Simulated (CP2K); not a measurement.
# BBr2Cl (dibromo(chloro)borane) at PM6

Aim: the vertical singlet–triplet gap of BBr2Cl (dibromo(chloro)borane) at PM6, from 2 runs. 

The results are computed with CP2K 2026.2.

8 further runs of the same task are left out: 6 that didn't finish, 2 set aside as unsound or not needed.

## Step 1: The system as given

BBr2Cl has 4 atoms, charge 0, and is taken as a singlet. As SMILES, `ClB(Br)Br`. The shape is that of a PBE0-D4/def2-TZVP optimisation.

Bond lengths: Cl1–B2 1.732 Å, B2–Br3 1.899 Å, B2–Br4 1.899 Å. Angles: Cl1–B2–Br3 120.0°, Cl1–B2–Br4 120.0°, Br3–B2–Br4 119.9°.

## Step 2: A single-point energy at PM6

Input file molecule.xyz:

```xyz
4

Cl    -0.203300    -1.644940     0.633550
B     -0.004820    -0.039040     0.015030
Br     1.283490     1.123730     0.785650
Br    -1.075360     0.560270    -1.434250
```

Input file mol.inp:

```
&global
   project_name mol
   run_type ENERGY
   print_level MEDIUM
&end global

&force_eval
   method QS
   &dft
      charge 0
      multiplicity 1
      &qs
         method PM6
         eps_default 1.0E-10
         &se
            &coulomb
               cutoff [angstrom] 50
               rc_range [angstrom] 0
            &end coulomb
            &exchange
               cutoff [angstrom] 50
               rc_range [angstrom] 0
            &end exchange
         &end se
      &end qs
      # isolated system
      &poisson
         periodic NONE
         poisson_solver ANALYTIC
      &end poisson
      # SCF settings
      &scf
         scf_guess ATOMIC
         eps_scf 1.0E-07
         max_scf 100
         &diagonalization
            algorithm STANDARD
         &end diagonalization
         &mixing
            method DIRECT_P_MIXING
            alpha 0.4
         &end mixing
      &end scf
      # extra output
      &print
         &moments
            periodic F
            reference COM
            max_moment 1
         &end moments
         &mo ON
            energies T
            occupation_numbers T
            ndigits 6
            &each
               qs_scf 0
            &end each
            add_last NUMERIC
         &end mo
         &hirshfeld OFF
         &end hirshfeld
      &end print
   &end dft
   &subsys
      &cell
         abc [angstrom] 10.4 10.8 10.2
         periodic NONE
      &end cell
      &topology
         coord_file_name molecule.xyz
         coord_file_format XYZ
         &center_coordinates
         &end center_coordinates
      &end topology
   &end subsys
&end force_eval
```

Started as:

```sh
$ OMP_NUM_THREADS=1 cp2k.psmp -i mol.inp -o mol.out
```

The program printed:

```text
CP2K| version string:                                       CP2K version 2026.2
[...]
 GLOBAL| Method name                                                        CP2K
[...]
 GLOBAL| Run type                                                         ENERGY
[...]
                             - Atoms:                                          4
[...]
                             - Spherical basis functions:                     31
[...]
 Number of electrons:                                                         24
[...]
     1 P_Mix/Diag. 0.40E+00    0.0     0.50273199       -26.1518959364 -2.62E+01
[...]
    17 DIIS/Diag.  0.77E-07    0.0     0.00000007       -28.2391949164 -1.21E-13
  *** SCF run converged in    17 steps ***
  Core-core repulsion energy [eV]:                            958.83357750747564
  Core Hamiltonian energy [eV]:                             -1185.69564390385585
  Two-electron integral energy [eV]:                        -1083.13101254907951
  Electronic energy [eV]:                                   -1727.26115017839538
  Total energy [eV]:                                         -768.42757267091986
  Atomic reference energy [eV]:                               765.82861987233548
  Heat of formation [kcal/mol]:                               -59.93328007310728
[...]
 SE_DIPOLE| Moment [Debye]          0.03878768       0.31395202      -0.12091937
 SE_DIPOLE| Derivative [a.u.]       0.00000000       0.00000000       0.00000000
 ENERGY| Total FORCE_EVAL ( QS ) energy [hartree]            -28.239194916423752
[...]
```

Wall time 0.22 s (1 thread of Arm Neoverse V2, shared host).

## Step 3: The triplet, same level

molecule.xyz is that of step 2.

Input file job.inp:

```
&global
  project job
  run_type ENERGY
  print_level MEDIUM
&end global

&force_eval
  method QUICKSTEP
  &dft
    multiplicity 3
    uks T
    &qs
      method PM6
      eps_default 1.0E-10
      &se
        &coulomb
          cutoff [angstrom] 50
          rc_range [angstrom] 0
        &end coulomb
        &exchange
          cutoff [angstrom] 50
          rc_range [angstrom] 0
        &end exchange
      &end se
    &end qs
    &poisson
      periodic NONE
      poisson_solver ANALYTIC
    &end poisson
    &scf
      scf_guess ATOMIC
      eps_scf 1.0E-07
      max_scf 100
      &diagonalization
        algorithm STANDARD
      &end diagonalization
      &mixing
        method DIRECT_P_MIXING
        alpha 0.4
      &end mixing
    &end scf
    &print
      &moments
        periodic F
        reference COM
        max_moment 1
      &end moments
      &mo ON
        energies T
        occupation_numbers T
        ndigits 6
        &each
          qs_scf 0
        &end each
        add_last NUMERIC
      &end mo
      &hirshfeld OFF
      &end hirshfeld
    &end print
  &end dft
  &subsys
    &cell
      abc 10.4 10.8 10.2
      periodic NONE
    &end cell
    &topology
      coord_file_name molecule.xyz
      coord_file_format XYZ
      &center_coordinates
      &end center_coordinates
    &end topology
  &end subsys
&end force_eval
```

Started as:

```sh
$ OMP_NUM_THREADS=1 cp2k.psmp -i job.inp -o job.out
```

The program printed:

```text
CP2K| version string:                                       CP2K version 2026.2
[...]
 GLOBAL| Method name                                                        CP2K
[...]
 GLOBAL| Run type                                                         ENERGY
[...]
                             - Atoms:                                          4
[...]
                             - Spherical basis functions:                     31
[...]
 Number of electrons:                                                         13
[...]
     1 P_Mix/Diag. 0.40E+00    0.0     0.62178566       -26.1518959364 -2.62E+01
[...]
    44 DIIS/Diag.  0.44E-07    0.0     0.00000010       -28.1467843038 -5.68E-14
  *** SCF run converged in    44 steps ***
  Core-core repulsion energy [eV]:                            958.83357750747564
  Core Hamiltonian energy [eV]:                             -1175.02136069274161
  Two-electron integral energy [eV]:                        -1099.45033766458323
  Electronic energy [eV]:                                   -1724.74652952503334
  Total energy [eV]:                                         -765.91295201755759
  Atomic reference energy [eV]:                               765.82861987233548
  Heat of formation [kcal/mol]:                                -1.94474562274374
[...]
 SE_DIPOLE| Moment [Debye]         -0.07064508      -0.57177618       0.22023492
 SE_DIPOLE| Derivative [a.u.]       0.00000000       0.00000000       0.00000000
 ENERGY| Total FORCE_EVAL ( QS ) energy [hartree]            -28.146784303769209
[...]
```

Run time: 0.3 s. Hardware: 1 thread of Arm Neoverse V2, shared host.

## Step 4: Summary of results

At PM6:

| quantity | value |
| --- | --- |
| singlet: total energy | -28.23919 Eh |
| singlet: dipole moment | 0.34 D |
| singlet: HOMO energy | -10.84 eV |
| singlet: heat of formation | -59.9 kcal/mol |
| triplet: total energy | -28.14678 Eh |
| triplet: dipole moment | 0.62 D |
| triplet: HOMO energy (highest over α and β) | -8.29 eV |
| triplet: heat of formation | -1.9 kcal/mol |
| vertical energy of the triplet above the singlet | 2.515 eV |

In words: At this shape the triplet lies 2.51 eV (58 kcal/mol) above the singlet.
